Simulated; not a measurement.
**C4H10O3Zn: relaxing the atoms, batch in weak fields and harmonic vibrations**

Aim: for C4H10O3Zn, 3 runs in a chain (relaxing the atoms, batch in weak fields and harmonic vibrations).

Method: DFT PBE, Gaussian basis def2-tzvp.

## Step 1: The system as given

Bond lengths (14 of 17 bonds, heavy atoms first): C1–O2 1.280 Å, C1–O3 1.280 Å, C1–C4 1.504 Å, O2–Zn8 2.082 Å, Zn8–C9 1.959 Å, C9–C10 1.534 Å, Zn8–O16 2.120 Å, C4–H5 1.097 Å, C4–H6 1.095 Å, C4–H7 1.101 Å, C9–H11 1.102 Å, C9–H12 1.102 Å, C10–H13 1.103 Å, C10–H14 1.100 Å. Angles (14 of 28 angles, heavy atoms first): C1–O2–Zn8 125.8°, O2–C1–O3 119.7°, O2–C1–C4 120.0°, O3–C1–C4 120.3°, O2–Zn8–C9 147.2°, O2–Zn8–O16 85.0°, C9–Zn8–O16 116.7°, Zn8–C9–C10 115.5°, C1–C4–H5 110.3°, C1–C4–H6 110.9°, C1–C4–H7 108.5°, Zn8–C9–H11 106.7°, Zn8–C9–H12 106.7°, C10–C9–H11 110.8°.

As a file:

```xyz
18

C     0.6008    0.0961   -0.5910
O     1.0971    0.1203    0.5882
O    -0.6611   -0.0571   -0.7449
C     1.4947    0.2710   -1.7876
H     2.4581   -0.2249   -1.6186
H     1.0125   -0.1089   -2.6945
H     1.6940    1.3451   -1.9206
Zn    0.0270   -0.0663    2.3639
C     0.0810   -0.1198    4.3212
C     1.4746    0.0208    4.9466
H    -0.5900    0.6780    4.6778
H    -0.3898   -1.0687    4.6243
H     1.4255   -0.0185    6.0478
H     2.1544   -0.7816    4.6249
H     1.9534    0.9739    4.6785
O    -1.3169    1.3172    1.4842
H    -1.0789    0.8183    0.6750
H    -1.5946    2.2412    1.3840
```

## Step 2: Relaxing the atoms: C4H10O3Zn

Contents of input.yaml:

```yaml
relax:
  f_tol: 0.001
  max_steps: 200
crystal:
  periodic: [false, false, false]
  atoms:
    - { symbol: C, position_ang: [0.60084, 0.09614, -0.59101] }
    - { symbol: O, position_ang: [1.09713, 0.12029, 0.58824] }
    - { symbol: O, position_ang: [-0.66109, -0.05712, -0.74487] }
    - { symbol: C, position_ang: [1.49473, 0.27099, -1.7876] }
    - { symbol: H, position_ang: [2.45808, -0.22494, -1.61861] }
    - { symbol: H, position_ang: [1.01253, -0.10894, -2.69453] }
    - { symbol: H, position_ang: [1.69401, 1.34513, -1.92063] }
    - { symbol: Zn, position_ang: [0.02704, -0.06629, 2.36393] }
    - { symbol: C, position_ang: [0.08104, -0.11981, 4.32115] }
    - { symbol: C, position_ang: [1.47456, 0.02077, 4.94657] }
    - { symbol: H, position_ang: [-0.59, 0.67795, 4.67781] }
    - { symbol: H, position_ang: [-0.38979, -1.06867, 4.6243] }
    - { symbol: H, position_ang: [1.4255, -0.01849, 6.0478] }
    - { symbol: H, position_ang: [2.15444, -0.78164, 4.62486] }
    - { symbol: H, position_ang: [1.95338, 0.97389, 4.67847] }
    - { symbol: O, position_ang: [-1.31693, 1.31724, 1.48417] }
    - { symbol: H, position_ang: [-1.07885, 0.81832, 0.67498] }
    - { symbol: H, position_ang: [-1.59459, 2.24123, 1.38399] }
basis:
  gaussian: { orbitals: def2-tzvp }
hamiltonian:
  xc: pbe
```

Launch:

```bash
$ dft run input.yaml --threads 8 --pin off --max-ram 10240MiB --backend cpu --events-out ev --progress --plain --runs-dir out
```

What it wrote:

```text
Warning: RAYON_NUM_THREADS=8 ignored (pool sized by the plan → 8); use --threads N
The last accepted step is kept in <dir> (removed where the run ends without a failure and the disk answers)
Engine: dft, aarch64-unknown-linux-gnu
Functional definition: PBE
  parameter kappa = 0.804
  parameter beta = 0.06672455060314922
  exchange = pbe_x(kappa = kappa, mu = beta*pi^2/3)
  correlation = pbe_c(beta = beta)
2073 factors; their error is unknown
mean field evaluation 1: about -58825.0988 eV, gradient 1.4e2 eV
mean field evaluation 2: about -58694.2807 eV, gradient 2.8e2 eV
mean field evaluation 4: about -58854.5004 eV, gradient 4.6e1 eV
mean field evaluation 8: about -58858.1843 eV, gradient 9.0e-1 eV
mean field evaluation 16: about -58858.1336 eV, gradient 7.5e-3 eV
mean field -58858.13358894 eV, -2162.9965139178 hartree, gradient 1.7e-5 eV, S^2 0.000000; 0 other end points of the search recorded, 0 dependent functions left out
the calculation of the forces begins
reference -58858.13364994 eV, -2162.9965161593 hartree; 44, 44 occupied and 281, 281 virtual orbitals, 2073 factors
relax step   1: F+E_penalty+E_count = -58858.13358894 eV  Δ(F+E_penalty+E_count) = +0.000e0 eV  max|allowed force component| = 2.496e0 eV/Å  Δτ_max = 0.0000 Å  (36 SCF iters, accepted)
[... from here on, the SCF cycles and remarks between the steps are left out ...]
relax step   2: F+E_penalty+E_count = -58858.53490709 eV  Δ(F+E_penalty+E_count) = -4.013e-1 eV  max|allowed force component| = 1.430e0 eV/Å  Δτ_max = 0.1948 Å  (33 SCF iters, accepted)
relax step   3: F+E_penalty+E_count = -58858.64214399 eV  Δ(F+E_penalty+E_count) = -1.072e-1 eV  max|allowed force component| = 1.428e0 eV/Å  Δτ_max = 0.1927 Å  (41 SCF iters, accepted)
relax step   4: F+E_penalty+E_count = -58858.76799686 eV  Δ(F+E_penalty+E_count) = -1.259e-1 eV  max|allowed force component| = 4.693e-1 eV/Å  Δτ_max = 0.2000 Å  (39 SCF iters, accepted)
relax step   5: F+E_penalty+E_count = -58858.80865611 eV  Δ(F+E_penalty+E_count) = -4.066e-2 eV  max|allowed force component| = 2.198e-1 eV/Å  Δτ_max = 0.1079 Å  (32 SCF iters, accepted)
relax step   6: F+E_penalty+E_count = -58858.83161278 eV  Δ(F+E_penalty+E_count) = -2.296e-2 eV  max|allowed force component| = 3.714e-1 eV/Å  Δτ_max = 0.1689 Å  (33 SCF iters, accepted)
relax step   7: F+E_penalty+E_count = -58858.85712239 eV  Δ(F+E_penalty+E_count) = -2.551e-2 eV  max|allowed force component| = 1.842e-1 eV/Å  Δτ_max = 0.2000 Å  (39 SCF iters, accepted)
relax step   8: F+E_penalty+E_count = -58858.87103574 eV  Δ(F+E_penalty+E_count) = -1.391e-2 eV  max|allowed force component| = 2.096e-1 eV/Å  Δτ_max = 0.1244 Å  (34 SCF iters, accepted)
relax step   9: F+E_penalty+E_count = -58858.87363879 eV  Δ(F+E_penalty+E_count) = -2.603e-3 eV  max|allowed force component| = 4.341e-1 eV/Å  Δτ_max = 0.1110 Å  (32 SCF iters, accepted)
relax step  10: F+E_penalty+E_count = -58858.87769819 eV  Δ(F+E_penalty+E_count) = -4.059e-3 eV  max|allowed force component| = 1.888e-1 eV/Å  Δτ_max = 0.0226 Å  (35 SCF iters, accepted)
relax step  11: F+E_penalty+E_count = -58858.87850937 eV  Δ(F+E_penalty+E_count) = -8.112e-4 eV  max|allowed force component| = 1.811e-1 eV/Å  Δτ_max = 0.0266 Å  (33 SCF iters, accepted)
relax step  12: F+E_penalty+E_count = -58858.88007320 eV  Δ(F+E_penalty+E_count) = -1.564e-3 eV  max|allowed force component| = 2.378e-2 eV/Å  Δτ_max = 0.0230 Å  (34 SCF iters, accepted)
relax step  13: F+E_penalty+E_count = -58858.88058876 eV  Δ(F+E_penalty+E_count) = -5.156e-4 eV  max|allowed force component| = 2.769e-2 eV/Å  Δτ_max = 0.0298 Å  (34 SCF iters, accepted)
relax step  14: F+E_penalty+E_count = -58858.88099327 eV  Δ(F+E_penalty+E_count) = -4.045e-4 eV  max|allowed force component| = 2.842e-2 eV/Å  Δτ_max = 0.0398 Å  (34 SCF iters, accepted)
relax step  15: F+E_penalty+E_count = -58858.88127335 eV  Δ(F+E_penalty+E_count) = -2.801e-4 eV  max|allowed force component| = 1.610e-2 eV/Å  Δτ_max = 0.0329 Å  (35 SCF iters, accepted)
relax step  16: F+E_penalty+E_count = -58858.88160851 eV  Δ(F+E_penalty+E_count) = -3.352e-4 eV  max|allowed force component| = 1.468e-2 eV/Å  Δτ_max = 0.0412 Å  (35 SCF iters, accepted)
relax step  17: F+E_penalty+E_count = -58858.88195676 eV  Δ(F+E_penalty+E_count) = -3.483e-4 eV  max|allowed force component| = 4.818e-2 eV/Å  Δτ_max = 0.0670 Å  (33 SCF iters, accepted)
relax step  18: F+E_penalty+E_count = -58858.88228516 eV  Δ(F+E_penalty+E_count) = -3.284e-4 eV  max|allowed force component| = 5.439e-2 eV/Å  Δτ_max = 0.0207 Å  (34 SCF iters, accepted)
relax step  19: F+E_penalty+E_count = -58858.88226798 eV  Δ(F+E_penalty+E_count) = +1.718e-5 eV  max|allowed force component| = 1.388e-1 eV/Å  Δτ_max = 0.0707 Å  (33 SCF iters, rejected (line search))
relax step  20: F+E_penalty+E_count = -58858.88304875 eV  Δ(F+E_penalty+E_count) = -7.636e-4 eV  max|allowed force component| = 3.588e-2 eV/Å  Δτ_max = 0.0344 Å  (34 SCF iters, accepted)
relax step  21: F+E_penalty+E_count = -58858.88346750 eV  Δ(F+E_penalty+E_count) = -4.187e-4 eV  max|allowed force component| = 8.087e-2 eV/Å  Δτ_max = 0.0489 Å  (33 SCF iters, accepted)
relax step  22: F+E_penalty+E_count = -58858.88375788 eV  Δ(F+E_penalty+E_count) = -2.904e-4 eV  max|allowed force component| = 7.981e-2 eV/Å  Δτ_max = 0.0260 Å  (33 SCF iters, accepted)
relax step  23: F+E_penalty+E_count = -58858.88440927 eV  Δ(F+E_penalty+E_count) = -6.514e-4 eV  max|allowed force component| = 9.016e-2 eV/Å  Δτ_max = 0.0825 Å  (34 SCF iters, accepted)
relax step  24: F+E_penalty+E_count = -58858.88449326 eV  Δ(F+E_penalty+E_count) = -8.399e-5 eV  max|allowed force component| = 1.222e-1 eV/Å  Δτ_max = 0.0266 Å  (35 SCF iters, accepted)
relax step  25: F+E_penalty+E_count = -58858.88516950 eV  Δ(F+E_penalty+E_count) = -6.762e-4 eV  max|allowed force component| = 7.589e-2 eV/Å  Δτ_max = 0.0256 Å  (33 SCF iters, accepted)
relax step  26: F+E_penalty+E_count = -58858.88558879 eV  Δ(F+E_penalty+E_count) = -4.193e-4 eV  max|allowed force component| = 5.720e-2 eV/Å  Δτ_max = 0.0276 Å  (33 SCF iters, accepted)
relax step  27: F+E_penalty+E_count = -58858.88585992 eV  Δ(F+E_penalty+E_count) = -2.711e-4 eV  max|allowed force component| = 3.736e-2 eV/Å  Δτ_max = 0.0380 Å  (34 SCF iters, accepted)
relax step  28: F+E_penalty+E_count = -58858.88605533 eV  Δ(F+E_penalty+E_count) = -1.954e-4 eV  max|allowed force component| = 4.366e-2 eV/Å  Δτ_max = 0.0362 Å  (33 SCF iters, accepted)
relax step  29: F+E_penalty+E_count = -58858.88626106 eV  Δ(F+E_penalty+E_count) = -2.057e-4 eV  max|allowed force component| = 2.617e-2 eV/Å  Δτ_max = 0.0234 Å  (35 SCF iters, accepted)
relax step  30: F+E_penalty+E_count = -58858.88643316 eV  Δ(F+E_penalty+E_count) = -1.721e-4 eV  max|allowed force component| = 1.023e-2 eV/Å  Δτ_max = 0.0301 Å  (34 SCF iters, accepted)
relax step  31: F+E_penalty+E_count = -58858.88643881 eV  Δ(F+E_penalty+E_count) = -5.656e-6 eV  max|allowed force component| = 6.589e-2 eV/Å  Δτ_max = 0.0442 Å  (34 SCF iters, accepted)
relax step  32: F+E_penalty+E_count = -58858.88448048 eV  Δ(F+E_penalty+E_count) = +1.958e-3 eV  max|allowed force component| = 1.874e-1 eV/Å  Δτ_max = 0.0872 Å  (33 SCF iters, rejected (line search))
relax step  33: F+E_penalty+E_count = -58858.88652462 eV  Δ(F+E_penalty+E_count) = -8.581e-5 eV  max|allowed force component| = 4.108e-2 eV/Å  Δτ_max = 0.0089 Å  (34 SCF iters, accepted)
relax step  34: F+E_penalty+E_count = -58858.88660832 eV  Δ(F+E_penalty+E_count) = -8.370e-5 eV  max|allowed force component| = 5.840e-3 eV/Å  Δτ_max = 0.0142 Å  (35 SCF iters, accepted)
relax step  35: F+E_penalty+E_count = -58858.88663377 eV  Δ(F+E_penalty+E_count) = -2.544e-5 eV  max|allowed force component| = 8.676e-3 eV/Å  Δτ_max = 0.0117 Å  (35 SCF iters, accepted)
relax step  36: F+E_penalty+E_count = -58858.88664431 eV  Δ(F+E_penalty+E_count) = -1.054e-5 eV  max|allowed force component| = 2.688e-2 eV/Å  Δτ_max = 0.0330 Å  (33 SCF iters, accepted)
relax step  37: F+E_penalty+E_count = -58858.88667298 eV  Δ(F+E_penalty+E_count) = -2.868e-5 eV  max|allowed force component| = 1.124e-2 eV/Å  Δτ_max = 0.0105 Å  (36 SCF iters, accepted)
relax step  38: F+E_penalty+E_count = -58858.88669093 eV  Δ(F+E_penalty+E_count) = -1.794e-5 eV  max|allowed force component| = 5.200e-3 eV/Å  Δτ_max = 0.0035 Å  (35 SCF iters, accepted)
relax step  39: F+E_penalty+E_count = -58858.88672963 eV  Δ(F+E_penalty+E_count) = -3.871e-5 eV  max|allowed force component| = 5.809e-3 eV/Å  Δτ_max = 0.0191 Å  (35 SCF iters, accepted)
relax step  40: F+E_penalty+E_count = -58858.88629265 eV  Δ(F+E_penalty+E_count) = +4.370e-4 eV  max|allowed force component| = 8.718e-2 eV/Å  Δτ_max = 0.0969 Å  (33 SCF iters, rejected (line search))
relax step  41: F+E_penalty+E_count = -58858.81484630 eV  Δ(F+E_penalty+E_count) = +7.188e-2 eV  max|allowed force component| = 1.561e0 eV/Å  Δτ_max = 0.0485 Å  (34 SCF iters, rejected (line search))
relax step  42: F+E_penalty+E_count = -58858.88673219 eV  Δ(F+E_penalty+E_count) = -2.554e-6 eV  max|allowed force component| = 7.645e-3 eV/Å  Δτ_max = 0.0017 Å  (36 SCF iters, accepted)
relax step  43: F+E_penalty+E_count = -58858.88677671 eV  Δ(F+E_penalty+E_count) = -4.452e-5 eV  max|allowed force component| = 1.309e-2 eV/Å  Δτ_max = 0.0362 Å  (34 SCF iters, accepted)
relax step  44: F+E_penalty+E_count = -58858.88679059 eV  Δ(F+E_penalty+E_count) = -1.388e-5 eV  max|allowed force component| = 9.643e-3 eV/Å  Δτ_max = 0.0115 Å  (34 SCF iters, accepted)
relax step  45: F+E_penalty+E_count = -58858.88680665 eV  Δ(F+E_penalty+E_count) = -1.606e-5 eV  max|allowed force component| = 1.063e-2 eV/Å  Δτ_max = 0.0152 Å  (35 SCF iters, accepted)
relax step  46: F+E_penalty+E_count = -58858.88681820 eV  Δ(F+E_penalty+E_count) = -1.155e-5 eV  max|allowed force component| = 1.775e-2 eV/Å  Δτ_max = 0.0290 Å  (35 SCF iters, accepted)
relax step  47: F+E_penalty+E_count = -58858.88682470 eV  Δ(F+E_penalty+E_count) = -6.498e-6 eV  max|allowed force component| = 1.309e-2 eV/Å  Δτ_max = 0.0039 Å  (36 SCF iters, accepted)
relax step  48: F+E_penalty+E_count = -58858.88675865 eV  Δ(F+E_penalty+E_count) = +6.605e-5 eV  max|allowed force component| = 4.439e-2 eV/Å  Δτ_max = 0.0089 Å  (35 SCF iters, rejected (line search))
relax step  49: F+E_penalty+E_count = -58858.88683561 eV  Δ(F+E_penalty+E_count) = -1.091e-5 eV  max|allowed force component| = 5.193e-3 eV/Å  Δτ_max = 0.0043 Å  (35 SCF iters, accepted)
relax step  50: F+E_penalty+E_count = -58858.88684110 eV  Δ(F+E_penalty+E_count) = -5.498e-6 eV  max|allowed force component| = 6.056e-3 eV/Å  Δτ_max = 0.0064 Å  (35 SCF iters, accepted)
relax step  51: F+E_penalty+E_count = -58858.88685096 eV  Δ(F+E_penalty+E_count) = -9.851e-6 eV  max|allowed force component| = 8.405e-3 eV/Å  Δτ_max = 0.0168 Å  (35 SCF iters, accepted)
relax step  52: F+E_penalty+E_count = -58858.88685514 eV  Δ(F+E_penalty+E_count) = -4.186e-6 eV  max|allowed force component| = 5.797e-3 eV/Å  Δτ_max = 0.0094 Å  (35 SCF iters, accepted)
relax step  53: F+E_penalty+E_count = -58858.88685818 eV  Δ(F+E_penalty+E_count) = -3.035e-6 eV  max|allowed force component| = 3.065e-3 eV/Å  Δτ_max = 0.0044 Å  (35 SCF iters, accepted)
relax step  54: F+E_penalty+E_count = -58858.88686126 eV  Δ(F+E_penalty+E_count) = -3.079e-6 eV  max|allowed force component| = 2.690e-3 eV/Å  Δτ_max = 0.0045 Å  (35 SCF iters, accepted)
relax step  55: F+E_penalty+E_count = -58858.88686435 eV  Δ(F+E_penalty+E_count) = -3.092e-6 eV  max|allowed force component| = 5.925e-3 eV/Å  Δτ_max = 0.0103 Å  (34 SCF iters, accepted)
relax step  56: F+E_penalty+E_count = -58858.88686705 eV  Δ(F+E_penalty+E_count) = -2.706e-6 eV  max|allowed force component| = 6.395e-3 eV/Å  Δτ_max = 0.0057 Å  (35 SCF iters, accepted)
relax step  57: F+E_penalty+E_count = -58858.88686881 eV  Δ(F+E_penalty+E_count) = -1.757e-6 eV  max|allowed force component| = 2.968e-3 eV/Å  Δτ_max = 0.0015 Å  (35 SCF iters, accepted)
relax step  58: F+E_penalty+E_count = -58858.88687014 eV  Δ(F+E_penalty+E_count) = -1.333e-6 eV  max|allowed force component| = 2.122e-3 eV/Å  Δτ_max = 0.0025 Å  (35 SCF iters, accepted)
relax step  59: F+E_penalty+E_count = -58858.88687071 eV  Δ(F+E_penalty+E_count) = -5.640e-7 eV  max|allowed force component| = 2.028e-3 eV/Å  Δτ_max = 0.0013 Å  (36 SCF iters, accepted)
relax step  60: F+E_penalty+E_count = -58858.88687208 eV  Δ(F+E_penalty+E_count) = -1.372e-6 eV  max|allowed force component| = 1.961e-3 eV/Å  Δτ_max = 0.0034 Å  (35 SCF iters, accepted)
relax step  61: F+E_penalty+E_count = -58858.88687351 eV  Δ(F+E_penalty+E_count) = -1.427e-6 eV  max|allowed force component| = 2.870e-3 eV/Å  Δτ_max = 0.0036 Å  (36 SCF iters, accepted)
relax step  62: F+E_penalty+E_count = -58858.88687547 eV  Δ(F+E_penalty+E_count) = -1.960e-6 eV  max|allowed force component| = 3.021e-3 eV/Å  Δτ_max = 0.0047 Å  (36 SCF iters, accepted)
relax step  63: F+E_penalty+E_count = -58858.88687484 eV  Δ(F+E_penalty+E_count) = +6.320e-7 eV  max|allowed force component| = 7.768e-3 eV/Å  Δτ_max = 0.0043 Å  (35 SCF iters, rejected (line search))
relax step  64: F+E_penalty+E_count = -58858.88687616 eV  Δ(F+E_penalty+E_count) = -6.942e-7 eV  max|allowed force component| = 5.844e-3 eV/Å  Δτ_max = 0.0021 Å  (36 SCF iters, accepted)
relax step  65: F+E_penalty+E_count = -58858.88687746 eV  Δ(F+E_penalty+E_count) = -1.303e-6 eV  max|allowed force component| = 1.010e-3 eV/Å  Δτ_max = 0.0037 Å  (35 SCF iters, accepted)
relax step  66: F+E_penalty+E_count = -58858.88687765 eV  Δ(F+E_penalty+E_count) = -1.846e-7 eV  max|allowed force component| = 9.150e-4 eV/Å  Δτ_max = 0.0007 Å  (36 SCF iters, accepted)
2073 factors; their error is unknown
mean field evaluation 512: about -58858.8869 eV, gradient 2.3e-4 eV
mean field -58858.88687765 eV, -2163.0241967671 hartree, gradient 2.6e-5 eV, S^2 0.000000; 1 other end points of the search recorded, 0 dependent functions left out
the calculation of the forces begins
reference -58858.88693823 eV, -2163.0241989934 hartree; 44, 44 occupied and 281, 281 virtual orbitals, 2073 factors
Total energy: -58858.88693823 eV, -2163.0241989934 hartree
Atom 0 at     0.597171     0.389025    -0.512898 Å, force    -0.000488     0.000521    -0.000303 eV/Å
Atom 1 at     1.000841     0.113388     0.684725 Å, force     0.000491    -0.000334     0.000420 eV/Å
Atom 2 at    -0.568222     0.749707    -0.822958 Å, force    -0.000208    -0.000074     0.000084 eV/Å
Atom 3 at     1.641938     0.248249    -1.596824 Å, force     0.000447    -0.000032     0.000060 eV/Å
Atom 4 at     1.989195    -0.794192    -1.632301 Å, force    -0.000048     0.000105     0.000041 eV/Å
Atom 5 at     1.233995     0.537157    -2.570721 Å, force    -0.000013    -0.000039     0.000023 eV/Å
Atom 6 at     2.515194     0.868360    -1.351533 Å, force    -0.000188    -0.000094    -0.000125 eV/Å
Atom 7 at    -0.031889     0.280415     2.339834 Å, force    -0.000275    -0.000139     0.000169 eV/Å
Atom 8 at     0.189074     0.203264     4.292120 Å, force     0.000339    -0.000074     0.000154 eV/Å
Atom 9 at     1.611771    -0.056704     4.803967 Å, force    -0.000413     0.000078    -0.000320 eV/Å
Atom 10 at    -0.198348     1.152536     4.697563 Å, force    -0.000035     0.000121     0.000043 eV/Å
Atom 11 at    -0.500573    -0.577066     4.653623 Å, force     0.000005     0.000082    -0.000019 eV/Å
Atom 12 at     1.647594    -0.088885     5.906343 Å, force     0.000107    -0.000037     0.000085 eV/Å
Atom 13 at     2.011115    -1.014859     4.440128 Å, force     0.000086    -0.000110     0.000016 eV/Å
Atom 14 at     2.315151     0.725000     4.481026 Å, force     0.000074     0.000011     0.000028 eV/Å
Atom 15 at    -1.812465     0.606108     1.328819 Å, force    -0.000667     0.000608     0.000654 eV/Å
Atom 16 at    -1.415467     0.740817     0.352302 Å, force     0.000507    -0.000036    -0.000915 eV/Å
Atom 17 at    -2.384044     1.353730     1.565805 Å, force     0.000279    -0.000558    -0.000097 eV/Å
Dipole moment:    -0.049661     0.206072     0.084687 e Å
```

It took 5.9 min on 8 threads of Arm Neoverse N1, shared host; peak memory 0.61 GiB.

Relaxation path:

| step | E - E(step 1) (eV) | largest force component (eV/Å) |
| --- | --- | --- |
| 1 | 0.0000 | 2.4956 |
| 2 | -0.4013 | 1.4296 |
| 3 | -0.5086 | 1.4279 |
| 4 | -0.6344 | 0.4693 |
| 5 | -0.6751 | 0.2198 |
| 6 | -0.6980 | 0.3714 |
| 7 | -0.7235 | 0.1842 |
| 8 | -0.7374 | 0.2096 |
| 9 | -0.7401 | 0.4341 |
| 10 | -0.7441 | 0.1888 |
| 11 | -0.7449 | 0.1811 |
| 12 | -0.7465 | 0.0238 |
| 13 | -0.7470 | 0.0277 |
| 14 | -0.7474 | 0.0284 |
| 15 | -0.7477 | 0.0161 |
| 16 | -0.7480 | 0.0147 |
| 17 | -0.7484 | 0.0482 |
| 18 | -0.7487 | 0.0544 |
| 19 | -0.7487 | 0.1388 |
| 20 | -0.7495 | 0.0359 |
| 21 | -0.7499 | 0.0809 |
| 22 | -0.7502 | 0.0798 |
| 23 | -0.7508 | 0.0902 |
| 24 | -0.7509 | 0.1222 |
| 25 | -0.7516 | 0.0759 |
| 26 | -0.7520 | 0.0572 |
| 27 | -0.7523 | 0.0374 |
| 28 | -0.7525 | 0.0437 |
| 29 | -0.7527 | 0.0262 |
| 30 | -0.7528 | 0.0102 |
| 31 | -0.7529 | 0.0659 |
| 32 | -0.7509 | 0.1874 |
| 33 | -0.7529 | 0.0411 |
| 34 | -0.7530 | 0.0058 |
| 35 | -0.7530 | 0.0087 |
| 36 | -0.7531 | 0.0269 |
| 37 | -0.7531 | 0.0112 |
| 38 | -0.7531 | 0.0052 |
| 39 | -0.7531 | 0.0058 |
| 40 | -0.7527 | 0.0872 |
| 41 | -0.6813 | 1.5609 |
| 42 | -0.7531 | 0.0076 |
| 43 | -0.7532 | 0.0131 |
| 44 | -0.7532 | 0.0096 |
| 45 | -0.7532 | 0.0106 |
| 46 | -0.7532 | 0.0178 |
| 47 | -0.7532 | 0.0131 |
| 48 | -0.7532 | 0.0444 |
| 49 | -0.7532 | 0.0052 |
| 50 | -0.7533 | 0.0061 |
| 51 | -0.7533 | 0.0084 |
| 52 | -0.7533 | 0.0058 |
| 53 | -0.7533 | 0.0031 |
| 54 | -0.7533 | 0.0027 |
| 55 | -0.7533 | 0.0059 |
| 56 | -0.7533 | 0.0064 |
| 57 | -0.7533 | 0.0030 |
| 58 | -0.7533 | 0.0021 |
| 59 | -0.7533 | 0.0020 |
| 60 | -0.7533 | 0.0020 |
| 61 | -0.7533 | 0.0029 |
| 62 | -0.7533 | 0.0030 |
| 63 | -0.7533 | 0.0078 |
| 64 | -0.7533 | 0.0058 |
| 65 | -0.7533 | 0.0010 |
| 66 | -0.7533 | 0.0009 |

Step 1 is the start. Steps 19, 32, 40, 41, 48, 63 were tried and not accepted.

Before: Bond lengths (14 of 17 bonds, heavy atoms first): C1–O2 1.280 Å, C1–O3 1.280 Å, C1–C4 1.504 Å, O2–Zn8 2.082 Å, Zn8–C9 1.959 Å, C9–C10 1.534 Å, Zn8–O16 2.120 Å, C4–H5 1.097 Å, C4–H6 1.095 Å, C4–H7 1.101 Å, C9–H11 1.102 Å, C9–H12 1.102 Å, C10–H13 1.103 Å, C10–H14 1.100 Å. Angles (14 of 28 angles, heavy atoms first): C1–O2–Zn8 125.8°, O2–C1–O3 119.7°, O2–C1–C4 120.0°, O3–C1–C4 120.3°, O2–Zn8–C9 147.2°, O2–Zn8–O16 85.0°, C9–Zn8–O16 116.7°, Zn8–C9–C10 115.5°, C1–C4–H5 110.3°, C1–C4–H6 110.9°, C1–C4–H7 108.5°, Zn8–C9–H11 106.7°, Zn8–C9–H12 106.7°, C10–C9–H11 110.8°.

After: Bond lengths (14 of 17 bonds, heavy atoms first): C1–O2 1.294 Å, C1–O3 1.259 Å, C1–C4 1.512 Å, O2–Zn8 1.958 Å, Zn8–C9 1.966 Å, C9–C10 1.534 Å, Zn8–O16 2.073 Å, C4–H5 1.099 Å, C4–H6 1.095 Å, C4–H7 1.099 Å, C9–H11 1.103 Å, C9–H12 1.102 Å, C10–H13 1.103 Å, C10–H14 1.100 Å. Angles (14 of 28 angles, heavy atoms first): C1–O2–Zn8 126.9°, O2–C1–O3 125.3°, O2–C1–C4 115.4°, O3–C1–C4 119.3°, O2–Zn8–C9 141.0°, O2–Zn8–O16 93.1°, C9–Zn8–O16 125.9°, Zn8–C9–C10 116.2°, C1–C4–H5 109.2°, C1–C4–H6 110.8°, C1–C4–H7 109.7°, Zn8–C9–H11 107.0°, Zn8–C9–H12 106.4°, C10–C9–H11 110.4°.

(Part 1 of 2 ends here.)
